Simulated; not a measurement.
# LiAgHg2: optical response, part 3 of 4

Aim: for LiAgHg2, relax the cell, tighten the relaxation for response calculations, compute the optical spectrum and estimate band transport.

DFT LDA, scalar-relativistic, plane waves, PAW. Earlier steps stand in the parts before. This is a trial structure built by rule; it need not be a known or stable form of this composition.

## 5. Tight relaxation for the response runs, with the smearing for a metal

Response runs need a geometry at rest under their own mesh and occupations; hence this stricter relaxation.

input.yaml reads:

```yaml
crystal:
  lattice:
    - [3.3071458844, 0.0, 0.0]
    - [0.0, 3.3071458844, 0.0]
    - [0.0, 0.0, 6.2761939952]
  atoms:
    - { symbol: Li, position: [0.0, 0.0, 0.0] }
    - { symbol: Ag, position: [0.0, 0.0, 0.5] }
    - { symbol: Hg, position: [0.5, 0.5, 0.2359900315] }
    - { symbol: Hg, position: [0.5, 0.5, 0.7640099685] }
basis:
  ecutwfc: 420
kpoints:
  mp_grid: { grid: [14, 14, 8] }
hamiltonian:
  xc: lda
scf:
  occupations: { method: fermi_dirac, width: 0.15 }
output:
  forces: true
  stress: true
  eigenvalues: true
relax:
  adjacent_minimum: "off"
  f_tol: 0.001
  max_steps: 60
  cell: { stress_tol: 0.01 }
```

Standard output:

```text
Warning: RAYON_NUM_THREADS=1 ignored (pool sized by the plan → 1); use --threads N
band count auto-derived: 39 (N_el = 62.0; filled up to band 31; 38 by the electrons, moments and atoms)
Engine: dft, x86_64-unknown-linux-gnu
Pseudopotentials: kind: paw
Pseudopotential: Li, paw, valence charge 3, recommended cutoff 420 eV (normal), Li.paw
Pseudopotential: Ag, paw, valence charge 19, recommended cutoff 420 eV (normal), Ag.paw
Pseudopotential: Hg, paw, valence charge 20, recommended cutoff 420 eV (normal), Hg.paw
Functional definition: SPW92
  exchange = slater_x
  correlation = pw_c
Crystal: 4 atoms, lattice volume = 68.644 Å³
Basis set: ecut = 420 eV, 1357 PW (Γ)
Bands: 39, of which v1, the nominal top of the filled ones, is band 31 counted from 1 (30 counted from 0)
Symmetry: 16 space group operations
Space group: P4/mmm (ITA 123), of the structure as read, at distance tolerance 4.1e-5 Å
k-points: 180 of 1568
Non-local potential: Li, projectors of the file, l = 0: 3, l = 1: 2, l = 2: 1
Non-local potential: Ag, projectors of the file, l = 0: 3, l = 1: 2, l = 2: 2, l = 3: 1
Non-local potential: Hg, projectors of the file, l = 0: 3, l = 1: 2, l = 2: 2, l = 3: 1
PAW form: soft (Blöchl's): semilocal exchange-correlation on the pseudo side does not see the compensation charge
PAW frozen core: Ag, regenerated for the run's functional, and the local potential with it (the file was generated under x = pbe(κ = 0.804, μ = 0.2195149727645171), c = pbe(β = 0.06672455060314922))
PAW frozen core: Hg, regenerated for the run's functional, and the local potential with it (the file was generated under x = pbe(κ = 0.804, μ = 0.2195149727645171), c = pbe(β = 0.06672455060314922))
PAW one-centre angular grid: Li, 110 points (default); XC on 64 Gauss nodes
PAW one-centre angular grid: Ag, 590 points (default); XC on 64 Gauss nodes
PAW one-centre angular grid: Hg, 590 points (default); XC on 64 Gauss nodes
Initial density: superposition of atomic densities (neutral atoms: chi_scale 0, normalization atom), corrected by the library's trained network
Initial wavefunctions: pseudopotential atomic-orbital guess
Functional: x = slater, c = lda
SCF iter   1: F=—  HF=-34705.762165 eV  |F-HF|=—  |Δ(HF+E_count)|=         —  Δρ=7.77e-3  dr2=2.71e-2  ethr=1.77e-3  ⟨swp⟩=6.2  Hψ=25570  notcnv=0  defer=88
preconditioner: auto → Kerker (q_TF=auto, 2.682 Å⁻¹)  [metal: Δε(μ)=0.033 eV  Ē_g=12.273 eV  σ=0.150 eV  W_gap=0.05  n_scr=16 (ndim 8)  ℏωp=26.9 eV  f_vac=0.000  D(μ)=0.92/eV (n_scr^D=2)]
SCF iter   2: F=—  HF=-34705.751834 eV  |F-HF|=—  |Δ(HF+E_count)|=   1.03e-2  Δρ=3.17e-3  dr2=4.43e-3  ethr=4.37e-5  ⟨swp⟩=2.0  Hψ=11698  notcnv=0  defer=87
SCF iter   3: F=—  HF=-34705.750054 eV  |F-HF|=—  |Δ(HF+E_count)|=   1.78e-3  Δρ=1.07e-3  dr2=1.17e-3  ethr=7.15e-6  ⟨swp⟩=2.7  Hψ=9452  notcnv=0  defer=87
SCF iter   4: F=—  HF=-34705.749826 eV  |F-HF|=—  |Δ(HF+E_count)|=   2.28e-4  Δρ=3.13e-4  dr2=3.57e-4  ethr=1.89e-6  ⟨swp⟩=1.3  Hψ=7059  notcnv=0  defer=87
SCF iter   5: F=—  HF=-34705.749737 eV  |F-HF|=—  |Δ(HF+E_count)|=   8.86e-5  Δρ=1.33e-4  dr2=2.73e-5  ethr=5.76e-7  ⟨swp⟩=1.7  Hψ=6955  notcnv=0  defer=87
SCF iter   6: F=—  HF=-34705.749742 eV  |F-HF|=—  |Δ(HF+E_count)|=   4.96e-6  Δρ=3.73e-5  dr2=8.51e-7  ethr=4.41e-8  ⟨swp⟩=2.2  Hψ=10268  notcnv=0  defer=87
SCF iter   7: F=—  HF=-34705.749742 eV  |F-HF|=—  |Δ(HF+E_count)|=   1.31e-7  Δρ=1.23e-5  dr2=1.06e-7  ethr=1.37e-9  ⟨swp⟩=2.0  Hψ=10927  notcnv=0  defer=87
SCF iter   8: F=-34705.749742 eV  HF=-34705.749742 eV  |F-HF|=1.49e-9  |Δ(HF+E_count)|=   1.24e-8  Δρ=2.46e-6  dr2=4.51e-9  ethr=1.61e-10  ⟨swp⟩=7.7  Hψ=25714  notcnv=0
SCF 1 converged in 8 iterations: F = -34705.749742 eV  dr2 = 4.51e-9
relax step   1: F+E_penalty+E_count = -34705.74974217 eV  Δ(F+E_penalty+E_count) = +0.000e0 eV  max|allowed force component| = 4.829e-4 eV/Å  Δτ_max = 0.0000 Å  P = +0.027 GPa  Ω = 68.644 Å³  (8 SCF iters, dr2 threshold 1.00e-7 eV, accepted)
Crystal: 4 atoms, lattice volume = 68.696 Å³
Initial density: handed on by an earlier stage of this run
Initial wavefunctions: those handed on with the density
iter 1 solved again at ethr=1.96e-8 eV; its pass at ethr=3.10e-3 eV (dr2=1.22e-5 eV) is discarded
SCF iter   1: F=—  HF=-34705.749745 eV  |F-HF|=—  |Δ(HF+E_count)|=         —  Δρ=6.59e-5  dr2=7.56e-6  ethr=1.96e-8  ⟨swp⟩=2.6  Hψ=29139  notcnv=0
preconditioner: auto → Kerker (q_TF=auto, 2.682 Å⁻¹)  [metal: Δε(μ)=0.022 eV  Ē_g=12.301 eV  σ=0.150 eV  W_gap=0.04  n_scr=16 (ndim 8)  ℏωp=26.9 eV  f_vac=0.000  D(μ)=0.92/eV (n_scr^D=2)]
SCF iter   2: F=—  HF=-34705.749747 eV  |F-HF|=—  |Δ(HF+E_count)|=   2.50e-6  Δρ=3.69e-5  dr2=3.04e-6  ethr=1.22e-8  ⟨swp⟩=1.0  Hψ=7020  notcnv=0
SCF iter   3: F=—  HF=-34705.749741 eV  |F-HF|=—  |Δ(HF+E_count)|=   6.28e-6  Δρ=1.66e-5  dr2=7.31e-7  ethr=4.90e-9  ⟨swp⟩=1.1  Hψ=7049  notcnv=0
SCF iter   4: F=—  HF=-34705.749741 eV  |F-HF|=—  |Δ(HF+E_count)|=   1.70e-7  Δρ=8.61e-6  dr2=8.84e-8  ethr=1.18e-9  ⟨swp⟩=2.0  Hψ=8204  notcnv=0
SCF iter   5: F=—  HF=-34705.749741 eV  |F-HF|=—  |Δ(HF+E_count)|=   2.60e-8  Δρ=3.07e-6  dr2=1.14e-8  ethr=1.43e-10  ⟨swp⟩=2.0  Hψ=10896  notcnv=0
SCF iter   6: F=-34705.749741 eV  HF=-34705.749741 eV  |F-HF|=4.29e-10  |Δ(HF+E_count)|=   2.35e-9  Δρ=1.12e-6  dr2=6.73e-10  ethr=7.58e-12  ⟨swp⟩=4.0  Hψ=21761  notcnv=0
SCF 2 converged in 6 iterations: F = -34705.749741 eV  dr2 = 6.73e-10
relax step   2: F+E_penalty+E_count = -34705.74974083 eV  Δ(F+E_penalty+E_count) = +1.339e-6 eV  max|allowed force component| = 2.656e-3 eV/Å  Δτ_max = 0.0001 Å  P = -0.029 GPa  Ω = 68.696 Å³  energy of the carried Pulay correction = -1.015e-5 eV  (6 SCF iters, dr2 threshold 4.70e-9 eV, accepted)
Crystal: 4 atoms, lattice volume = 68.681 Å³
iter 1 solved again at ethr=6.60e-9 eV; its pass at ethr=3.10e-3 eV (dr2=4.09e-6 eV) is discarded
SCF iter   1: F=—  HF=-34705.749749 eV  |F-HF|=—  |Δ(HF+E_count)|=         —  Δρ=3.93e-5  dr2=2.67e-6  ethr=6.60e-9  ⟨swp⟩=2.7  Hψ=28878  notcnv=0
preconditioner: auto → Kerker (q_TF=auto, 2.682 Å⁻¹)  [metal: Δε(μ)=0.021 eV  Ē_g=12.301 eV  σ=0.150 eV  W_gap=0.03  n_scr=16 (ndim 8)  ℏωp=26.9 eV  f_vac=0.000  D(μ)=0.92/eV (n_scr^D=2)]
SCF iter   2: F=—  HF=-34705.749749 eV  |F-HF|=—  |Δ(HF+E_count)|=   3.57e-7  Δρ=2.08e-5  dr2=9.89e-7  ethr=4.31e-9  ⟨swp⟩=1.0  Hψ=7020  notcnv=0
SCF iter   3: F=—  HF=-34705.749749 eV  |F-HF|=—  |Δ(HF+E_count)|=   1.94e-7  Δρ=9.30e-6  dr2=2.13e-7  ethr=1.59e-9  ⟨swp⟩=1.5  Hψ=7866  notcnv=0
SCF iter   4: F=—  HF=-34705.749749 eV  |F-HF|=—  |Δ(HF+E_count)|=   4.57e-8  Δρ=3.94e-6  dr2=2.05e-8  ethr=3.44e-10  ⟨swp⟩=2.1  Hψ=8442  notcnv=0
SCF iter   5: F=-34705.749749 eV  HF=-34705.749749 eV  |F-HF|=1.16e-9  |Δ(HF+E_count)|=   6.37e-9  Δρ=1.38e-6  dr2=1.69e-9  ethr=7.46e-12  ⟨swp⟩=4.1  Hψ=22418  notcnv=0
SCF 3 converged in 5 iterations: F = -34705.749749 eV  dr2 = 1.69e-9
relax step   3: F+E_penalty+E_count = -34705.74974876 eV  Δ(F+E_penalty+E_count) = -7.928e-6 eV  max|allowed force component| = 7.416e-4 eV/Å  Δτ_max = 0.0003 Å  P = -0.007 GPa  Ω = 68.681 Å³  energy of the carried Pulay correction = -7.115e-6 eV  (5 SCF iters, dr2 threshold 4.63e-9 eV, accepted)
Crystal: 4 atoms, lattice volume = 68.677 Å³
iter 1 solved again at ethr=1.99e-9 eV; its pass at ethr=3.10e-3 eV (dr2=1.23e-6 eV) is discarded
SCF iter   1: F=—  HF=-34705.749750 eV  |F-HF|=—  |Δ(HF+E_count)|=         —  Δρ=1.92e-5  dr2=5.45e-7  ethr=1.99e-9  ⟨swp⟩=2.7  Hψ=29085  notcnv=0
preconditioner: auto → Kerker (q_TF=auto, 2.682 Å⁻¹)  [metal: Δε(μ)=0.020 eV  Ē_g=12.302 eV  σ=0.150 eV  W_gap=0.03  n_scr=16 (ndim 8)  ℏωp=26.9 eV  f_vac=0.000  D(μ)=0.92/eV (n_scr^D=2)]
SCF iter   2: F=—  HF=-34705.749750 eV  |F-HF|=—  |Δ(HF+E_count)|=   7.47e-8  Δρ=1.01e-5  dr2=1.99e-7  ethr=8.79e-10  ⟨swp⟩=1.0  Hψ=7021  notcnv=0
SCF iter   3: F=—  HF=-34705.749750 eV  |F-HF|=—  |Δ(HF+E_count)|=   4.05e-8  Δρ=4.45e-6  dr2=4.47e-8  ethr=3.22e-10  ⟨swp⟩=1.9  Hψ=9345  notcnv=0
SCF iter   4: F=—  HF=-34705.749750 eV  |F-HF|=—  |Δ(HF+E_count)|=   9.97e-9  Δρ=1.73e-6  dr2=3.64e-9  ethr=7.21e-11  ⟨swp⟩=2.2  Hψ=8675  notcnv=0
SCF iter   5: F=-34705.749750 eV  HF=-34705.749750 eV  |F-HF|=1.38e-10  |Δ(HF+E_count)|=   1.11e-9  Δρ=4.74e-7  dr2=2.19e-10  ethr=1.00e-12  ⟨swp⟩=2.8  Hψ=24430  notcnv=0
SCF 4 converged in 5 iterations: F = -34705.749750 eV  dr2 = 2.19e-10
relax step   4: F+E_penalty+E_count = -34705.74975033 eV  Δ(F+E_penalty+E_count) = -1.568e-6 eV  max|allowed force component| = 3.730e-5 eV/Å  Δτ_max = 0.0002 Å  P = +0.000 GPa  Ω = 68.677 Å³  energy of the carried Pulay correction = -6.160e-6 eV  (5 SCF iters, dr2 threshold 4.30e-10 eV, accepted)
Initial wavefunctions: pseudopotential atomic-orbital guess (no wavefunctions were taken with the density)
iter 1 solved again at ethr=1.25e-8 eV; its pass at ethr=3.10e-3 eV (dr2=7.75e-6 eV) is discarded
SCF iter   1: F=—  HF=-34705.749756 eV  |F-HF|=—  |Δ(HF+E_count)|=         —  Δρ=2.33e-6  dr2=6.85e-10  ethr=1.25e-8  ⟨swp⟩=3.6  Hψ=43309  notcnv=0
SCF iter   2: F=—  HF=-34705.749755 eV  |F-HF|=—  |Δ(HF+E_count)|=   2.75e-7  Δρ=1.24e-6  dr2=2.41e-10  ethr=1.11e-12  ⟨swp⟩=3.1  Hψ=14352  notcnv=0
SCF iter   3: F=—  HF=-34705.749755 eV  |F-HF|=—  |Δ(HF+E_count)|=  8.00e-11  Δρ=1.75e-7  dr2=3.20e-11  ethr=1.00e-12  ⟨swp⟩=1.0  Hψ=7020  notcnv=0
SCF iter   4: F=—  HF=-34705.749755 eV  |F-HF|=—  |Δ(HF+E_count)|=  1.46e-11  Δρ=8.74e-8  dr2=1.63e-11  ethr=1.00e-12  ⟨swp⟩=1.0  Hψ=7020  notcnv=0
SCF iter   5: F=—  HF=-34705.749755 eV  |F-HF|=—  |Δ(HF+E_count)|=  7.28e-12  Δρ=4.40e-8  dr2=4.12e-12  ethr=1.00e-12  ⟨swp⟩=1.0  Hψ=7020  notcnv=0
SCF iter   6: F=-34705.749755 eV  HF=-34705.749755 eV  |F-HF|=0.00e0  |Δ(HF+E_count)|=  7.28e-12  Δρ=1.12e-8  dr2=7.75e-14  ethr=1.00e-12  ⟨swp⟩=5.0  Hψ=23578  notcnv=0
SCF 5 converged in 6 iterations: F = -34705.749755 eV  dr2 = 7.75e-14
relax step   5: F+E_penalty+E_count = -34705.74975543 eV  Δ(F+E_penalty+E_count) = -5.100e-6 eV  max|allowed force component| = 3.797e-5 eV/Å  Δτ_max = 0.0000 Å  P = +0.000 GPa  Ω = 68.677 Å³  stress off target by 5.27e-4 GPa  SCF on the basis re-selected at this cell (its energy is not comparable with the rows above)  (6 SCF iters)
basis re-selected at this cell: Δ(F+E_penalty+E_count) = -5.100e-6 eV, ΔP = +0.000 GPa vs the last step (what re-selecting the basis moved, of the pressure what is left beyond the Pulay correction that the steps carried, after the strain that the cell walked since its last selection, with what the two solves' SCF thresholds leave and, on support functions, any second-order correction that the steps lacked; it is no measure of the basis error at this ecutwfc). This SCF's stress stands 5.27e-4 GPa from its target on what of the cell is left free (relax.cell.stress_tol is 1.00e-2 GPa) and its largest allowed force component is 3.80e-5 eV/Å (relax.f_tol is 1.00e-3 eV/Å): within both
SCF converged after 6 iterations
Free energy (F): -34705.749755 eV
Harris-Foulkes:  -34705.749755 eV  (|F-HF|=0.00e0)
Internal energy: -34705.680322 eV  (E = F + TS)
E sigma→0 (E₀):  -34705.715039 eV
Entropy (-TS):   -0.069433 eV (-17.358 meV/atom)
Fermi energy:    15.420942 eV
--- Per-component energies (eV) ---
  E_band       = -1099.577744
  E_kinetic    = 1761.243744
  E_local      = -7880.638568  (includes V_loc(G=0)·N_el)
  E_nonlocal   = 211.088931
  E_hartree    = 3451.410960
  E_xc         = -635.553016
  E_vxc        = -776.800772  (∫ρ·V_xc dr)
  E_paw        = -23097.341998  (= ΣΔE_a)
  E_vpaw       = -1317.294904  (= ΣTr[D̂ρ^β])
  E_aug_tail   = 0.001904  (compensation charges beyond the density's cutoff)
  E_ewald      = -8517.769272
  E_core_change = 1.876993  (= ΣΔE_core)
  E_smearing   = -0.069433  (= −TS)
  E_closure    = 0.000000  (closes the sum)
  Σ components = -34705.749755   (vs F -34705.749755, Δ=0.00e0)
--- Forces (eV/Å), atoms counted from 1 ---
  atom   1  Li     0.00000000     0.00000000     0.00000000
  atom   2  Ag     0.00000000     0.00000000     0.00000000
  atom   3  Hg     0.00000000     0.00000000     0.00003797
  atom   4  Hg     0.00000000     0.00000000    -0.00003797
  max |Σ_I F_I| component: 2.68e-29 eV/Å
--- Stress (GPa, compression-positive) ---
        0.000115       0.000000       0.000000
        0.000000       0.000115       0.000000
        0.000000       0.000000       0.000527
  P = ⅓ Tr σ = 0.0003 GPa (0.003 kbar)
--- Band table (eV; the first three rows and the last of 180) ---
  k-point 0: bands = ["-100.1288", "-100.1279", "-76.7415", "-48.4264", "-48.4025", "-48.4025", "-48.3998", "-48.3998", "-48.3916", "-40.3013", "-40.2780", "-40.2780", "-29.8044", "6.0291", "7.0275", "7.1524", "7.4237", "7.5572", "7.9953", "7.9953", "8.3644", "8.4689", "8.4689", "8.6023", "10.1364", "10.3721", "11.0366", "11.0366", "11.1017", "11.2777", "12.6955", "20.0743", "20.0743", "21.6959", "25.4232", "25.4936", "25.5313", "25.5313", "26.3426"]
  k-point 1: bands = ["-100.1288", "-100.1279", "-76.7415", "-48.4256", "-48.4025", "-48.4025", "-48.3999", "-48.3999", "-48.3923", "-40.3013", "-40.2780", "-40.2780", "-29.8044", "6.0955", "7.0569", "7.1638", "7.4011", "7.5430", "8.0040", "8.0040", "8.3700", "8.4640", "8.4640", "8.5959", "9.8039", "10.3753", "10.9905", "11.0235", "11.0235", "11.2786", "13.2527", "20.1927", "20.1927", "21.1925", "24.7517", "24.7517", "25.3567", "25.4951", "26.2675"]
  k-point 2: bands = ["-100.1287", "-100.1279", "-76.7415", "-48.4236", "-48.4023", "-48.4023", "-48.4000", "-48.4000", "-48.3944", "-40.3013", "-40.2780", "-40.2780", "-29.8044", "6.2787", "7.1529", "7.1956", "7.3398", "7.5047", "8.0260", "8.0260", "8.3849", "8.4515", "8.4515", "8.5791", "9.0917", "10.3828", "10.9210", "10.9921", "10.9921", "11.2808", "14.3759", "20.0171", "20.5381", "20.5381", "23.7040", "23.7040", "25.2708", "25.4986", "26.1943"]
  k-point 179: bands = ["-100.1282", "-100.1275", "-76.7402", "-48.4180", "-48.4139", "-48.4139", "-48.4122", "-48.4122", "-48.3962", "-40.2989", "-40.2928", "-40.2928", "-29.7981", "7.1895", "7.4191", "7.4191", "7.4320", "7.9133", "7.9133", "7.9878", "8.0034", "9.0302", "9.0524", "9.8972", "10.3173", "10.3173", "11.1649", "11.5195", "13.5739", "15.5581", "15.5581", "16.0188", "16.2787", "16.2787", "18.5274", "20.8140", "22.6359", "23.8587", "24.2006"]
--- Relaxed structure (4 steps of the walk, 4 accepted, 1 SCFs on fresh bases) ---
  F+E_penalty+E_count = -34705.74975543 eV   max|allowed force component| = 3.797e-5 eV/Å   (the final SCF, on the basis selected at the relaxed cell)
  cell:  # Å, volume = 68.6766 Å³
    - [3.3095664193308174, 3.402834902074987e-35, 0.0]
    - [3.402834902074987e-35, 3.3095664193308174, 0.0]
    - [0.0, 0.0, 6.269981756337925]
  atoms:
    - { symbol: Li, position: [1.0663221931338104e-37, 2.9146139945657484e-37, -5.398386014849808e-22] }
    - { symbol: Ag, position: [-6.397933158802863e-38, -2.7724377021479075e-37, 0.5000000000000001] }
    - { symbol: Hg, position: [0.5000000000000001, 0.5000000000000001, 0.23608550361494118] }
    - { symbol: Hg, position: [0.5000000000000001, 0.5000000000000001, 0.7639144963850591] }
```

Run time: 59 s. Hardware: 1 thread of an x86-64 CPU, shared host; peak memory 0.66 GiB.

Step by step:

```
step  E - E(step 1) (eV/cell)  largest force component (eV/Å)  pressure (GPa)  volume (Å³)
   1                   0.0000                          0.0005            0.03        68.64
   2                   0.0000                          0.0027           -0.03        68.70
   3                   0.0000                          0.0007           -0.01        68.68
   4                   0.0000                          0.0000            0.00        68.68
   5                   0.0000                          0.0000            0.00        68.68
```

Step 1 is the start. Step 5 repeats the geometry before it on a plane-wave basis chosen anew for that cell, so its energy need not be comparable with the rows above.

|  | before | after | change |
| --- | --- | --- | --- |
| a (Å) | 3.307 | 3.310 | +0.1 % |
| b (Å) | 3.307 | 3.310 | +0.1 % |
| c (Å) | 6.276 | 6.270 | -0.1 % |
| volume (Å³/atom) | 17.16 | 17.17 | 0.0 % |
| shortest distance (Å) | 2.768 | 2.769 | 0.0 % |
| space group (0.01 Å) | P4/mmm | P4/mmm | same |

The run keeps the 16 symmetry operations of the start, so it could not have lowered the symmetry.

(Continued in part 4 of 4.)
